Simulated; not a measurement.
# MoBr3: the cost of one run

Computed with an electronic-structure code (DFT PBE, scalar-relativistic, plane waves, PAW, unless a step's input says otherwise).

### Step 1. The structure to begin with

The structure is cubic, space group Pm-3m (No. 221). The conventional cell has a = 5.505 Å, b = 5.505 Å, c = 5.505 Å, α = 90.00°, β = 90.00°, γ = 90.00°. Around Mo (site symmetry m-3m) lie 6 Br at 2.75 Å. Br (site symmetry 4/mmm) is surrounded by 2 Mo at 2.75 Å.

Coordinates:

```cif
data_structure
_symmetry_space_group_name_H-M 'P 1'
_symmetry_Int_Tables_number 1
_cell_length_a 5.5053
_cell_length_b 5.5053
_cell_length_c 5.5053
_cell_angle_alpha 90.000
_cell_angle_beta 90.000
_cell_angle_gamma 90.000
_cell_volume 166.85
loop_
_atom_site_label
_atom_site_type_symbol
_atom_site_fract_x
_atom_site_fract_y
_atom_site_fract_z
_atom_site_occupancy
Mo1 Mo 0.00000 0.00000 0.00000 1
Br1 Br 0.50000 0.00000 0.00000 1
Br2 Br 0.00000 0.50000 0.00000 1
Br3 Br 0.00000 0.00000 0.50000 1
```

This is candidate A: ReO3 type (Pm-3m, No. 221).

(A quick probe on a coarse mesh, which set the mesh and smearing, is not shown.)

### Step 3. Coarse relaxation (candidate A)

Contents of input.yaml:

```yaml
crystal:
  lattice:
    - [5.5052786631, 0.0, 0.0]
    - [0.0, 5.5052786631, 0.0]
    - [0.0, 0.0, 5.5052786631]
  atoms:
    - { symbol: Mo, position: [0.0, 0.0, 0.0], spin: 2.65 }
    - { symbol: Br, position: [0.5, 0.0, 0.0] }
    - { symbol: Br, position: [0.0, 0.5, 0.0] }
    - { symbol: Br, position: [0.0, 0.0, 0.5] }
basis:
  ecutwfc: 420
kpoints:
  mp_grid: { grid: [4, 4, 4] }
hamiltonian:
  xc: pbe
scf:
  occupations: { method: gaussian, width: 0.1 }
  lower_state_search: "off"
output:
  forces: true
  stress: true
  eigenvalues: true
  populations: true
magnetization:
  spin_polarized: true
relax:
  adjacent_minimum: "off"
  f_tol: 0.04
  max_steps: 70
  cell: { stress_tol: 0.4 }
```

Run with:

```console
> dft run input.yaml --threads 1 --pin off --max-ram 2560MiB --backend cpu --events-out ev --progress --plain --runs-dir out
```

Q: Estimate wall time and peak memory on 1 thread of Intel Xeon 6975P-C (Granite Rapids), shared host.

About 9.1 s, with a peak of 0.48 GiB.
